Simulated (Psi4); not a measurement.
**HF/cc-pVDZ run of C2H7BO (SMILES CBOC)**

Aim: the vertical ionisation energy of C2H7BO at HF/cc-pVDZ, from 2 runs. 

The results are computed with Psi4 1.11.

1 further run of the same task is left out (set aside as unsound or not needed).

## (1) The molecule

The species is C2H7BO (11 atoms), meant as a singlet with charge 0. SMILES: `CBOC`. The coordinates come from a PBE0-D4/def2-TZVP relaxation. This is one conformer, not always the lowest.

Bond lengths: C1–B2 1.560 Å, B2–O3 1.348 Å, O3–C4 1.411 Å, C1–H5 1.091 Å, C1–H6 1.096 Å, C1–H7 1.096 Å, B2–H8 1.208 Å, C4–H9 1.092 Å, C4–H10 1.094 Å, C4–H11 1.092 Å. Some angles: C1–B2–O3 119.6°, B2–O3–C4 122.3°, C1–B2–H8 122.0°, O3–B2–H8 118.4°, B2–C1–H5 113.4°, B2–C1–H6 110.3°, B2–C1–H7 110.1°, O3–C4–H9 109.0°, O3–C4–H10 111.4°, O3–C4–H11 109.1°.

## (2) The energy at HF/cc-pVDZ

Input file job.json:

```json
{
 "schema_name": "qcschema_input",
 "schema_version": 1,
 "molecule": {
  "schema_name": "qcschema_molecule",
  "schema_version": 2,
  "symbols": ["C", "B", "O", "C", "H", "H", "H", "H", "H", "H", "H"],
  "geometry": [-2.46836026, 2.53544554, -0.68918312, -0.82146395, 0.39060639, 0.48584859, 1.18410239, -0.50474585, -0.80351155, 2.74841768, -2.43717978, 0.15854802, -1.82547544, 3.13127619, -2.55604356, -4.44350201, 1.92997729, -0.82694415, -2.48631266, 4.18498748, 0.56294941, -1.28255712, -0.50682455, 2.53374479, 2.73329987, -4.03078582, -1.15292191, 2.10477696, -3.07288365, 2.01709367, 4.68047367, -1.72758762, 0.30934817],
  "molecular_charge": 0,
  "molecular_multiplicity": 1,
  "fix_symmetry": "c1",
  "fix_com": true,
  "fix_orientation": true
 },
 "driver": "energy",
 "model": {
  "method": "scf",
  "basis": "cc-pVDZ"
 },
 "keywords": {
  "reference": "rhf",
  "puream": true,
  "e_convergence": 1e-09,
  "d_convergence": 1e-08,
  "scf_type": "pk"
 }
}
```

Run with:

```console
$ psi4 --qcschema job.json -n 1 --memory 1600MB
```

stdout:

```text
Psi4 1.11 release

   => Loading Basis Set <=

    Name: CC-PVDZ
    Role: ORBITAL
    Keyword: BASIS

         ---------------------------------------------------------
                                   SCF
                              RHF Reference
                        1 Threads,   1525 MiB Core
         ---------------------------------------------------------

  ==> Geometry <==

    Molecular point group: c1
    Full point group: C1

    Geometry (in Bohr), charge = 0, multiplicity = 1:

       Center              X                  Y                   Z               Mass
    ------------   -----------------  -----------------  -----------------  -----------------
         C           -2.468360260000     2.535445540000    -0.689183120000    12.000000000000
         B           -0.821463950000     0.390606390000     0.485848590000    11.009305360000
         O            1.184102390000    -0.504745850000    -0.803511550000    15.994914619570
         C            2.748417680000    -2.437179780000     0.158548020000    12.000000000000
         H           -1.825475440000     3.131276190000    -2.556043560000     1.007825032230
         H           -4.443502010000     1.929977290000    -0.826944150000     1.007825032230
         H           -2.486312660000     4.184987480000     0.562949410000     1.007825032230
         H           -1.282557120000    -0.506824550000     2.533744790000     1.007825032230
         H            2.733299870000    -4.030785820000    -1.152921910000     1.007825032230
         H            2.104776960000    -3.072883650000     2.017093670000     1.007825032230
         H            4.680473670000    -1.727587620000     0.309348170000     1.007825032230

  Running in c1 symmetry.

  Rotational constants: A =      1.12053  B =      0.12825  C =      0.12019 [cm^-1]
  Rotational constants: A =  33592.56855  B =   3844.93474  C =   3603.34921 [MHz]
  Nuclear repulsion =  114.537292036454971

  Charge       = 0
  Multiplicity = 1
  Electrons    = 32
  Nalpha       = 16
  Nbeta        = 16

  ==> Algorithm <==

  SCF Algorithm Type is PK.
  DIIS enabled.
  MOM disabled.
  Fractional occupation disabled.
  Guess Type is SAD.
  Energy threshold   = 1.00e-09
  Density threshold  = 1.00e-08
  Integral threshold = 1.00e-12

  ==> Primary Basis <==

  Basis Set: CC-PVDZ
    Blend: CC-PVDZ
    Number of shells: 45
    Number of basis functions: 91
    Number of Cartesian functions: 95
    Spherical Harmonics?: true
    Max angular momentum: 2

  ==> Integral Setup <==

  Using in-core PK algorithm.
   Calculation information:
      Number of atoms:                  11
      Number of AO shells:              45
      Number of primitives:            123
      Number of atomic orbitals:        95
      Number of basis functions:        91

      Integral cutoff                 1.00e-12
      Number of threads:                 1

  Performing in-core PK
  Using 17526782 doubles for integral storage.
  We computed 511103 shell quartets total.
  Whereas there are 536130 unique shell quartets.

  ==> DiskJK: Disk-Based J/K Matrices <==

    J tasked:                  Yes
    K tasked:                  Yes
    wK tasked:                  No
    Memory [MiB]:             1144
    Schwarz Cutoff:          1E-12

  Minimum eigenvalue in the overlap matrix is 8.0094005598E-03.
  Reciprocal condition number of the overlap matrix is 1.5255115086E-03.
    Using symmetric orthogonalization.

  ==> Pre-Iterations <==

  SCF Guess: Superposition of Atomic Densities via on-the-fly atomic UHF (no occupation information).

   -------------------------
    Irrep   Nso     Nmo
   -------------------------
     A         91      91
   -------------------------
    Total      91      91
   -------------------------

  ==> Iterations <==

                        Total Energy        Delta E     RMS |[F,P]|

   @RHF iter SAD:  -178.41508472285213   -1.78415e+02   0.00000e+00
   @RHF iter   1:  -179.29804441642901   -8.82960e-01   4.80029e-03 DIIS/ADIIS
   @RHF iter   2:  -179.39077678772279   -9.27324e-02   2.26905e-03 DIIS/ADIIS
   @RHF iter   3:  -179.40915161841158   -1.83748e-02   5.30665e-04 DIIS/ADIIS
   @RHF iter   4:  -179.41067041242925   -1.51879e-03   1.83776e-04 DIIS/ADIIS
   @RHF iter   5:  -179.41085147121444   -1.81059e-04   2.89955e-05 DIIS
   @RHF iter   6:  -179.41085828631537   -6.81510e-06   6.06425e-06 DIIS
   @RHF iter   7:  -179.41085861248683   -3.26171e-07   1.48419e-06 DIIS
   @RHF iter   8:  -179.41085863096114   -1.84743e-08   4.17178e-07 DIIS
   @RHF iter   9:  -179.41085863258311   -1.62197e-09   1.17658e-07 DIIS
   @RHF iter  10:  -179.41085863270720   -1.24089e-10   2.89137e-08 DIIS
   @RHF iter  11:  -179.41085863271644   -9.23706e-12   7.40024e-09 DIIS
  Energy and wave function converged.

  ==> Post-Iterations <==

    Orbital Energies [Eh]
    ---------------------

    Doubly Occupied:

       1A    -20.566252     2A    -11.284991     3A    -11.192118
       4A     -7.612178     5A     -1.377302     6A     -0.958798
       7A     -0.922093     8A     -0.717740     9A     -0.641387
      10A     -0.632500    11A     -0.581077    12A     -0.537646
      13A     -0.517616    14A     -0.502518    15A     -0.464646
      16A     -0.437564

    Virtual:

      17A      0.155317    18A      0.198322    19A      0.209994
      20A      0.251584    21A      0.262557    22A      0.265795
      23A      0.276511    24A      0.294524    25A      0.321762
      26A      0.397082    27A      0.431411    28A      0.503664
      29A      0.524139    30A      0.554338    31A      0.633468
      32A      0.638289    33A      0.676236    34A      0.707783
      35A      0.762027    36A      0.795543    37A      0.833133
      38A      0.836301    39A      0.859630    40A      0.869333
      41A      0.872754    42A      0.908673    43A      0.934569
      44A      0.956832    45A      0.978986    46A      1.022136
      47A      1.114022    48A      1.160605    49A      1.187345
      50A      1.279290    51A      1.363135    52A      1.384184
      53A      1.471023    54A      1.496371    55A      1.518186
      56A      1.572610    57A      1.639792    58A      1.666689
      59A      1.698710    60A      1.828868    61A      1.833579
      62A      1.876655    63A      1.884710    64A      1.915374
      65A      1.950816    66A      1.957533    67A      1.978328
      68A      1.992237    69A      2.007867    70A      2.144460
      71A      2.152227    72A      2.161394    73A      2.292348
      74A      2.319835    75A      2.364275    76A      2.379633
      77A      2.457720    78A      2.460437    79A      2.492179
      80A      2.687858    81A      2.738491    82A      2.760497
      83A      2.780206    84A      2.791292    85A      2.827437
      86A      2.908095    87A      3.227011    88A      3.375575
      89A      3.386256    90A      3.687750    91A      3.730656

    Final Occupation by Irrep:
              A
    DOCC [    16 ]
    NA   [    16 ]
    NB   [    16 ]

  @RHF Final Energy:  -179.41085863271644

   => Energetics <=

    Nuclear Repulsion Energy =            114.5372920364549714
    One-Electron Energy =                -470.0034465436780806
    Two-Electron Energy =                 176.0552958745066690
    Total Energy =                       -179.4108586327164403

Computation Completed

Properties will be evaluated at   0.000000,   0.000000,   0.000000 [a0]

Properties computed using the SCF density matrix

 Multipole Moments:

 ------------------------------------------------------------------------------------
     Multipole            Electronic (a.u.)      Nuclear  (a.u.)        Total (a.u.)
 ------------------------------------------------------------------------------------

 L = 1.  Multiply by 2.5417464519 to convert [e a0] to [Debye]
 Dipole X            :         -6.3085825            6.5265472            0.2179647
 Dipole Y            :          1.2523646           -1.5871810           -0.3348164
 Dipole Z            :          6.5368703           -6.2954336            0.2414367
 Magnitude           :                                                    0.4668000

 ------------------------------------------------------------------------------------

	total time  =          2 seconds =       0.03 minutes

    Psi4 run time: 0:00:02.43
```

The result, in JSON:

```text
{
 "driver": "energy",
 "model": {
  "method": "scf",
  "basis": "cc-pVDZ"
 },
 "success": true,
 "return_result": -179.41085863271644,
 "properties": {
  "calcinfo_nbasis": 91,
  "calcinfo_nmo": 91,
  "calcinfo_nalpha": 16,
  "calcinfo_nbeta": 16,
  "calcinfo_natom": 11,
  "nuclear_repulsion_energy": 114.53729203645497,
  "return_energy": -179.41085863271644,
  "scf_one_electron_energy": -470.0034465436781,
  "scf_two_electron_energy": 176.05529587450667,
  "scf_dipole_moment": [0.21796470934384704, -0.33481636333728293, 0.2414366586335417],
  "scf_total_energy": -179.41085863271644,
  "scf_iterations": 11
 }
}
```

It took 3.3 s on 1 thread of Intel Xeon 6975P-C (Granite Rapids), shared host; peak memory 0.33 GiB.

(Continued in part 2 of 2.)
